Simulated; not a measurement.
# BaAs2Pd2: the cost of one run

Method: DFT PBE, scalar-relativistic, plane waves, PAW.

2 further runs of the same task are left out: 1 that didn't finish, 1 set aside as unsound or not needed.

### 1 The structure to begin with

The structure is tetragonal, space group I4/mmm (No. 139). Conventional cell: a = 4.523 Å, b = 4.523 Å, c = 10.623 Å, α = 90.00°, β = 90.00°, γ = 90.00°. Ba (site symmetry 4/mmm) is surrounded by 10 As at 3.49 to 3.92 Å and 8 Pd at 3.49 Å. As (site symmetry 4mm) has 4 Pd at 2.59 Å and 1 As at 2.78 Å and 4 Ba at 3.49 Å as nearest neighbours. Pd (site symmetry -4m2) has 4 As at 2.59 Å as nearest neighbours.

Structure file:

```
Ba As Pd
1.0
    -2.26133    2.26133    5.31149
     2.26133   -2.26133    5.31149
     2.26133    2.26133   -5.31149
Ba As Pd
1 2 2
Direct
  0.00000 0.00000 0.00000
  0.63082 0.63082 0.00000
  0.36918 0.36918 0.00000
  0.25000 0.75000 0.50000
  0.75000 0.25000 0.50000
```

It goes back to an entry of the Materials Project.

It is the result of an earlier relaxation at this level (volume 21.73 Å³/atom; gap on the mesh: none (metal)).

### 2 Electronic structure at the relaxed geometry

The input, input.yaml:

```yaml
crystal:
  lattice:
    - [-2.2613265342, 2.2613265342, 5.3114930052]
    - [2.2613265342, -2.2613265342, 5.3114930052]
    - [2.2613265342, 2.2613265342, -5.3114930052]
  atoms:
    - { symbol: Ba, position: [0.0, 0.0, 0.0] }
    - { symbol: As, position: [0.6308158388, 0.6308158388, 0.0] }
    - { symbol: As, position: [0.3691841612, 0.3691841612, 0.0] }
    - { symbol: Pd, position: [0.25, 0.75, 0.5] }
    - { symbol: Pd, position: [0.75, 0.25, 0.5] }
basis:
  ecutwfc: 420
kpoints:
  mp_grid: { grid: [12, 12, 12] }
  band_path:
    path:
      - [[0.0, 0.0, 0.0], [0.0, 0.0, 0.5], [0.25, 0.25, 0.25], [0.0, 0.5, 0.0], [0.0, 0.0, 0.0], [0.5, 0.5, -0.5], [0.2953141, 0.7046859, -0.2953141]]
      - [[-0.2953141, 0.2953141, 0.2953141], [0.0, 0.0, 0.0]]
      - [[0.0, 0.0, 0.5], [-0.0906282, 0.0906282, 0.5]]
      - [[0.5, 0.5, -0.0906282], [0.5, 0.5, -0.5]]
    npoints: 14
hamiltonian:
  xc: pbe
scf:
  occupations: { method: gaussian, width: 0.1 }
  n_extra_bands: 12
output:
  forces: true
  stress: true
  eigenvalues: true
  populations: true
  dos: { projected: true, de: 0.02, nscf_kmesh: { grid: [18, 18, 18] } }
  bader: true
  write_density: true
  write_potential: true
  elf: true
  volumetric_format: npy
```

The run is started by

```sh
> dft run input.yaml --threads 2 --pin off --max-ram 5120MiB --backend cpu --events-out ev --progress --plain --runs-dir out
```

What time and memory should one allow on 2 threads of Arm Neoverse V2, shared host?

About 96 s, with a peak of 1.6 GiB.
